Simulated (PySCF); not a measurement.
**CH₉Ge₂NSi: runs on many settings**

Which settings matter for CH₉Ge₂NSi (`C=[N][GeH2][GeH2][SiH3]`)?

Computed with PySCF 2.14.0, with density-fitted response routines of our own, on a single molecule, in the gas phase or a continuum. Atoms count from 0, in the outputs and in this text.

## Step 1: Starting geometry

14 atoms, charge 0, multiplicity 1; geometry from: GFN2-xTB.

Bonds of the start (Å): C0–N1 1.25, N1–Ge2 1.84, Ge2–Ge3 2.42, Ge3–Si4 2.35, C0–H5 1.10, C0–H6 1.09, Ge2–H7 1.51, Ge2–H8 1.51, Ge3–H9 1.52, Ge3–H10 1.51, Si4–H11 1.47, Si4–H12 1.46, Si4–H13 1.46.

## Step 2: TDDFT and polarisability: BP86/6-31G*

Job settings and geometry (Å):

```
{"job": {"kind": "uv", "xc": "BP86", "basis": "6-31G*", "nstates": 1, "ntriplets": 0, "tda": false}, "charge": 0, "multiplicity": 1}
C      2.238852    -1.343289     0.056228
N      2.228657    -0.586955    -0.937086
Ge     1.041345     0.785186    -1.249917
Ge    -0.658150     1.112176     0.443296
Si    -2.418791    -0.427707     0.648313
H      1.530883    -1.288132     0.897260
H      2.992093    -2.125208     0.130728
H      1.974640     1.942538    -1.521841
H      0.511691     0.409095    -2.616696
H      0.087016     1.282022     1.758387
H     -1.154639     2.531544     0.264890
H     -1.881034    -1.757650     0.947503
H     -3.323643    -0.034649     1.727382
H     -3.169598    -0.499444    -0.605459
```

Level: TDDFT BP86/6-31G*, vertical, gas phase, core orbitals frozen in the response.

The run is started by

```sh
$ OMP_NUM_THREADS=1 python probes_run.py task.json out
```

The driver reads the jobs from task.json and runs them one after another.

Output:

```text
coarse grid: 53792 points
cycle   1  E = -4541.6313383270  dE = -9.384e-01  |g| = 7.852e-01  |ddm| = 3.540e+00
cycle   2  E = -4541.2619595571  dE =  3.694e-01  |g| = 1.486e+00  |ddm| = 2.604e+00
cycle   3  E = -4541.6591691202  dE = -3.972e-01  |g| = 4.816e-01  |ddm| = 2.511e+00
cycle   4  E = -4541.7103938296  dE = -5.122e-02  |g| = 6.410e-02  |ddm| = 4.315e-01
cycle   5  E = -4541.7107359338  dE = -3.421e-04  |g| = 5.831e-02  |ddm| = 2.025e-01
cycle   6  E = -4541.7118507161  dE = -1.115e-03  |g| = 6.731e-03  |ddm| = 8.064e-02
cycle   7  E = -4541.7118619499  dE = -1.123e-05  |g| = 1.763e-03  |ddm| = 1.109e-02
cycle   8  E = -4541.7118630659  dE = -1.116e-06  |g| = 4.272e-04  |ddm| = 3.313e-03
final grid: 108552 points
cycle   9  E = -4541.7119357186  dE =  2.086e-08  |g| = 7.683e-04  |ddm| = 2.665e-03
cycle  10  E = -4541.7119350366  dE =  6.821e-07  |g| = 1.848e-03  |ddm| = 2.592e-03
cycle  11  E = -4541.7119358419  dE = -8.053e-07  |g| = 3.569e-04  |ddm| = 1.849e-03
cycle  12  E = -4541.7119358738  dE = -3.198e-08  |g| = 3.395e-05  |ddm| = 3.958e-04
cycle  13  E = -4541.7119358740  dE = -2.001e-10  |g| = 3.299e-06  |ddm| = 2.985e-05
converged SCF energy = -4541.7119358740

Static polarisability (au): isotropic 103.094, principal 80.635 102.000 126.647

Singlet excitations
state   eV       nm        f      main configurations
  1   4.1975    295.4   0.00154   H->L 0.99
```

It took 36 s on 1 thread of Intel Xeon 6975P-C, shared host; peak memory 0.48 GiB.

Frontier orbitals and where they lie:

| orbital | eV | atoms |
| --- | --- | --- |
| HOMO−3 | -7.86 | Ge3 22 %, C0 16 %, N1 16 % |
| HOMO−2 | -7.50 | Ge2 24 %, H8 21 %, Ge3 16 % |
| HOMO−1 | -7.32 | Ge3 29 %, Ge2 24 %, Si4 23 % |
| HOMO | -5.40 | N1 61 %, Ge3 10 %, Ge2 8 % |
| LUMO | -1.45 | C0 54 %, N1 37 %, Ge2 5 % |
| LUMO+1 | -1.03 | Ge3 35 %, Si4 26 %, Ge2 26 % |
| LUMO+2 | -0.58 | Ge2 31 %, Ge3 28 %, H10 11 % |

Leading natural transition orbitals of singlet state 1: the hole lies on N1 57 %; H5 10 %; Ge2, Ge3 about 8 % each; the particle on C0 38 %; N1 36 %; H5, H6 about 8 % each.

Further results of this job:

| property | computed |
| --- | --- |
| dipole moment (D) | 1.55 |
| polarisability (Å³) | 15.28 |
| HOMO–LUMO gap (eV) | 3.96 |
| −ε(HOMO) (eV) | 5.40 |

Orbitals, density, ELF and potential are computed afterwards from the orbital file.

Frontier orbitals at BP86/6-31G*, with the share of their density that lies nearest to each atom:

```csv
orbital,energy (eV),lies on
HOMO,-5.40,"N1 60 %; H5 10 %; Ge2, Ge3 about 7 % each"
LUMO,-1.45,"C0 39 %; N1 38 %; H5, H6 about 8 % each"
```

ELF in a plane through or near 4 of the atoms.

Ten even steps from '0' (0.00) to '9' (1.00):
```
0000000000000000000000000000
0000000000000000000000000000
0000000000000000000000000000
0000014520000000023000000000
0000069971000000699500000000
0000399994576102999710000000
0000289996898201899633441000
0000003635886000376379997000
0000002587310013551169999000
0000025777310245782069998000
0000046767535721269447873000
0000012333112824327422210000
0000000022232721124100000000
0000001799522654786100000000
0000005999974225898200000000
0000003999971003898100000000
0000000699940001453000000000
0000000002100000000000000000
0000000000000000000000000000
0000000000000000000000000000
```
The map spans 12.5 Å across and 9.9 Å up, centred on the molecule. Atoms in the plane (x, y in Å): C0 (-2.3, 1.3), H6 (-3.0, 2.1), H7 (-2.1, -2.3), H12 (3.7, 0.7).

On the surface of density 0.002 e/bohr³ the electrostatic potential runs from -1.41 V near N1 to 0.84 V near H11.

## Step 3: Ultraviolet spectrum: B3LYP/def2-SVPD in acetonitrile

Same as in step 2 but for these lines:

```diff
@@ -1,2 +1,2 @@
-{"job": {"kind": "uv", "xc": "BP86", "basis": "6-31G*", "nstates": 1, "ntriplets": 0, "tda": false}, "charge": 0, "multiplicity": 1}
+{"job": {"kind": "uv", "xc": "B3LYP", "basis": "def2-SVPD", "solvent": "acetonitrile", "nstates": 3, "ntriplets": 2, "tda": true, "scf": {"aux": "def2-qzvpp-jkfit", "conv": 1e-08}}, "charge": 0, "multiplicity": 1}
 C      2.238852    -1.343289     0.056228
```

With the program's defaults for keys left out, this is: TDA B3LYP/def2-SVPD, vertical, IEF-PCM acetonitrile (non-equilibrium linear response), core orbitals frozen in the response.

Output:

```text
final grid: 108552 points
cycle   1  E = -4541.1294248890  dE = -1.011e+00  |g| = 6.500e-01  |ddm| = 5.000e+00
cycle   2  E = -4541.0334352895  dE =  9.599e-02  |g| = 9.354e-01  |ddm| = 3.084e+00
cycle   3  E = -4541.1790881211  dE = -1.457e-01  |g| = 2.019e-01  |ddm| = 2.303e+00
cycle   4  E = -4541.1875867767  dE = -8.499e-03  |g| = 2.631e-02  |ddm| = 3.685e-01
cycle   5  E = -4541.1877065885  dE = -1.198e-04  |g| = 8.149e-03  |ddm| = 5.279e-02
cycle   6  E = -4541.1877266781  dE = -2.009e-05  |g| = 1.809e-03  |ddm| = 1.601e-02
cycle   7  E = -4541.1877274863  dE = -8.082e-07  |g| = 3.353e-04  |ddm| = 4.113e-03
cycle   8  E = -4541.1877275215  dE = -3.520e-08  |g| = 1.071e-04  |ddm| = 8.335e-04
cycle   9  E = -4541.1877275241  dE = -2.645e-09  |g| = 3.175e-05  |ddm| = 2.049e-04
converged SCF energy = -4541.1877275241

Static polarisability (au): isotropic 165.929, principal 142.523 164.673 190.590

Singlet excitations
state   eV       nm        f      main configurations
  1   4.2249    293.5   0.00093   H->L 0.98
  2   5.3806    230.4   0.06334   H->L+1 0.84, H->L+2 0.13
  3   5.6605    219.0   0.19983   H->L+2 0.83, H->L+1 0.13

Triplet excitations (Tamm-Dancoff, eV): 3.6265 5.0007
```

It took 22 s on 1 thread of Intel Xeon 6975P-C, shared host; peak memory 0.96 GiB.

Key values: HOMO -6.56 eV, LUMO -0.81 eV; lowest singlet 4.22 eV.

## Step 4: Shielding tensors: LC-wPBE/def2-SVPD in chloroform

Same as in step 3 but for these lines:

```diff
@@ -1,2 +1,2 @@
-{"job": {"kind": "uv", "xc": "B3LYP", "basis": "def2-SVPD", "solvent": "acetonitrile", "nstates": 3, "ntriplets": 2, "tda": true, "scf": {"aux": "def2-qzvpp-jkfit", "conv": 1e-08}}, "charge": 0, "multiplicity": 1}
+{"job": {"kind": "nmr", "xc": "LC-wPBE", "basis": "def2-SVPD", "solvent": "chloroform", "pop": false, "scf": {"guess": "sap", "conv": 1e-11}}, "charge": 0, "multiplicity": 1}
 C      2.238852    -1.343289     0.056228
```

Method: GIAO LC-wPBE/def2-SVPD NMR shielding, non-relativistic, IEF-PCM chloroform.

Output:

```text
final grid: 108552 points
cycle   1  E = -4539.5546594822  dE = -3.788e-01  |g| = 1.898e+00  |ddm| = 1.305e+01
cycle   2  E = -4539.6040992605  dE = -4.944e-02  |g| = 2.006e+00  |ddm| = 1.267e+01
cycle   3  E = -4540.3570410244  dE = -7.529e-01  |g| = 2.039e-01  |ddm| = 2.766e+00
cycle   4  E = -4540.3663887367  dE = -9.348e-03  |g| = 1.324e-01  |ddm| = 9.385e-01
cycle   5  E = -4540.3704715490  dE = -4.083e-03  |g| = 2.125e-02  |ddm| = 2.590e-01
cycle   6  E = -4540.3706201010  dE = -1.486e-04  |g| = 9.494e-03  |ddm| = 1.104e-01
cycle   7  E = -4540.3706598864  dE = -3.979e-05  |g| = 1.598e-03  |ddm| = 5.991e-02
cycle   8  E = -4540.3706615752  dE = -1.689e-06  |g| = 4.556e-04  |ddm| = 1.354e-02
cycle   9  E = -4540.3706616804  dE = -1.053e-07  |g| = 1.626e-04  |ddm| = 3.255e-03
cycle  10  E = -4540.3706619431  dE = -2.627e-07  |g| = 9.416e-05  |ddm| = 9.528e-04
cycle  11  E = -4540.3706616997  dE =  2.434e-07  |g| = 2.060e-05  |ddm| = 4.441e-04
cycle  12  E = -4540.3706617002  dE = -4.948e-10  |g| = 5.626e-06  |ddm| = 1.979e-04
cycle  13  E = -4540.3706617002  dE = -5.275e-11  |g| = 2.222e-06  |ddm| = 4.883e-05
cycle  14  E = -4540.3706617002  dE = -6.366e-12  |g| = 1.311e-06  |ddm| = 8.939e-06
converged SCF energy = -4540.3706617002

GIAO shielding tensors (ppm)
atom      isotropic    diamagn.    paramagn.     s11        s22        s33       span
  0 C       28.230     244.572    -216.341    -65.718      8.599    141.809    207.527
  1 N     -104.652     256.492    -361.143   -477.340   -141.134    304.519    781.859
  2 Ge    1585.227    2757.371   -1172.144   1412.975   1616.602   1726.103    313.128
  3 Ge    1821.182    2762.311    -941.129   1787.461   1796.327   1879.758     92.298
  4 Si     495.112     877.648    -382.537    490.381    493.266    501.688     11.307
  5 H       23.128      37.957     -14.829     20.719     21.623     27.042      6.323
  6 H       23.165      28.510      -5.345     21.821     23.223     24.450      2.630
  7 H       26.439      28.192      -1.753     19.886     21.675     37.757     17.871
  8 H       26.604      29.123      -2.519     20.282     22.015     37.515     17.233
  9 H       28.307      30.831      -2.524     21.544     22.791     40.587     19.042
 10 H       28.611      29.439      -0.828     21.480     23.094     41.258     19.778
 11 H       28.175      31.451      -3.276     24.143     26.394     33.990      9.847
 12 H       28.078      29.622      -1.545     24.228     25.408     34.598     10.371
 13 H       28.172      30.496      -2.324     24.280     26.029     34.207      9.927
```

It took 44 s on 1 thread of Intel Xeon 6975P-C, shared host; peak memory 1.1 GiB.

No reference compound was run at this level, so shieldings alone are listed. Atoms listed in one row are averaged.

```
        atoms                               environment  σ (ppm)
           C0                                C=N carbon     28.2
           H5                  hydrogen on a C=N carbon    23.13
           H6                  hydrogen on a C=N carbon    23.16
       H7, H8   hydrogen on a germanium bonded to Ge, N    26.52
H11, H12, H13        hydrogen on a silicon bonded to Ge    28.14
      H9, H10  hydrogen on a germanium bonded to Ge, Si    28.46
           N1                            imine nitrogen   -104.7
          Ge2            germanium bonded to Ge, N, 2 H     1585
          Ge3           germanium bonded to Ge, Si, 2 H     1821
          Si4                 silicon bonded to Ge, 3 H    495.1
```

## Step 5: Shielding tensors: B97-2/pcSseg-1

Same as in step 4 but for these lines:

```diff
@@ -1,2 +1,2 @@
-{"job": {"kind": "nmr", "xc": "LC-wPBE", "basis": "def2-SVPD", "solvent": "chloroform", "pop": false, "scf": {"guess": "sap", "conv": 1e-11}}, "charge": 0, "multiplicity": 1}
+{"job": {"kind": "nmr", "xc": "B97-2", "basis": "pcSseg-1", "pop": true, "scf": {"damp": 0.2}}, "charge": 0, "multiplicity": 1}
 C      2.238852    -1.343289     0.056228
```

Level: GIAO B97-2/pcSseg-1 NMR shielding, non-relativistic, gas phase.

Output:

```text
damping 0.20 in the first 6 cycles
final grid: 108552 points
cycle   1  E = -4542.2660850642  dE = -1.134e+00  |g| = 1.065e+00  |ddm| = 3.516e+00
cycle   2  E = -4542.2455401163  dE =  2.054e-02  |g| = 8.270e-01  |ddm| = 1.056e+00
cycle   3  E = -4542.1797539634  dE =  6.579e-02  |g| = 9.763e-01  |ddm| = 1.235e+00
cycle   4  E = -4541.9782168162  dE =  2.015e-01  |g| = 1.271e+00  |ddm| = 1.862e+00
cycle   5  E = -4541.7069744657  dE =  2.712e-01  |g| = 1.765e+00  |ddm| = 2.257e+00
cycle   6  E = -4538.3100313174  dE =  3.397e+00  |g| = 3.026e+00  |ddm| = 7.254e+00
cycle   7  E = -4508.3140617987  dE =  3.000e+01  |g| = 1.027e+01  |ddm| = 1.315e+01
cycle   8  E = -4539.0846762930  dE = -3.077e+01  |g| = 3.941e+00  |ddm| = 1.070e+01
cycle   9  E = -4539.6111625518  dE = -5.265e-01  |g| = 2.375e+00  |ddm| = 2.397e+00
cycle  10  E = -4541.9097085211  dE = -2.299e+00  |g| = 1.261e+00  |ddm| = 2.778e+00
cycle  11  E = -4542.3315748198  dE = -4.219e-01  |g| = 2.497e-01  |ddm| = 1.074e+00
cycle  12  E = -4542.3437055763  dE = -1.213e-02  |g| = 1.855e-01  |ddm| = 5.565e-01
cycle  13  E = -4542.3494261668  dE = -5.721e-03  |g| = 3.194e-02  |ddm| = 1.556e-01
cycle  14  E = -4542.3495521899  dE = -1.260e-04  |g| = 9.010e-03  |ddm| = 2.690e-02
cycle  15  E = -4542.3495615577  dE = -9.368e-06  |g| = 2.147e-03  |ddm| = 8.209e-03
cycle  16  E = -4542.3495622425  dE = -6.848e-07  |g| = 6.273e-04  |ddm| = 2.745e-03
cycle  17  E = -4542.3495623190  dE = -7.644e-08  |g| = 1.953e-04  |ddm| = 8.419e-04
cycle  18  E = -4542.3495623292  dE = -1.026e-08  |g| = 8.154e-05  |ddm| = 3.758e-04
cycle  19  E = -4542.3495623310  dE = -1.723e-09  |g| = 1.739e-05  |ddm| = 1.104e-04
cycle  20  E = -4542.3495623310  dE = -8.004e-11  |g| = 4.142e-06  |ddm| = 2.654e-05
converged SCF energy = -4542.3495623310

GIAO shielding tensors (ppm)
atom      isotropic    diamagn.    paramagn.     s11        s22        s33       span
  0 C       18.927     256.209    -237.282    -81.006     20.174    117.613    198.618
  1 N     -152.423     331.890    -484.313   -560.580   -177.898    281.210    841.791
  2 Ge    1436.716    2757.300   -1320.584   1243.501   1446.352   1620.296    376.795
  3 Ge    1731.648    2760.777   -1029.128   1697.088   1712.638   1785.219     88.131
  4 Si     456.684     880.073    -423.389    447.375    451.786    470.892     23.516
  5 H       23.241      34.122     -10.882     20.863     22.407     26.452      5.589
  6 H       23.166      27.821      -4.655     21.542     22.937     25.018      3.475
  7 H       26.501      29.061      -2.560     20.053     21.801     37.650     17.596
  8 H       26.672      29.683      -3.011     20.462     22.155     37.399     16.936
  9 H       28.378      31.080      -2.702     21.745     23.070     40.318     18.572
 10 H       28.746      30.341      -1.595     21.837     23.389     41.013     19.177
 11 H       28.196      29.153      -0.956     24.081     26.562     33.947      9.866
 12 H       28.045      28.347      -0.302     24.027     25.466     34.642     10.615
 13 H       28.175      28.718      -0.544     24.227     26.136     34.161      9.933
```

It took 32 s on 1 thread of Intel Xeon 6975P-C, shared host; peak memory 0.92 GiB.

Key values: σ C0 18.9, N1 -152.4, Ge2 1437, Ge3 1732, H6 23.17, H5 23.24 ppm.

(Part 1 of 2 ends here.)
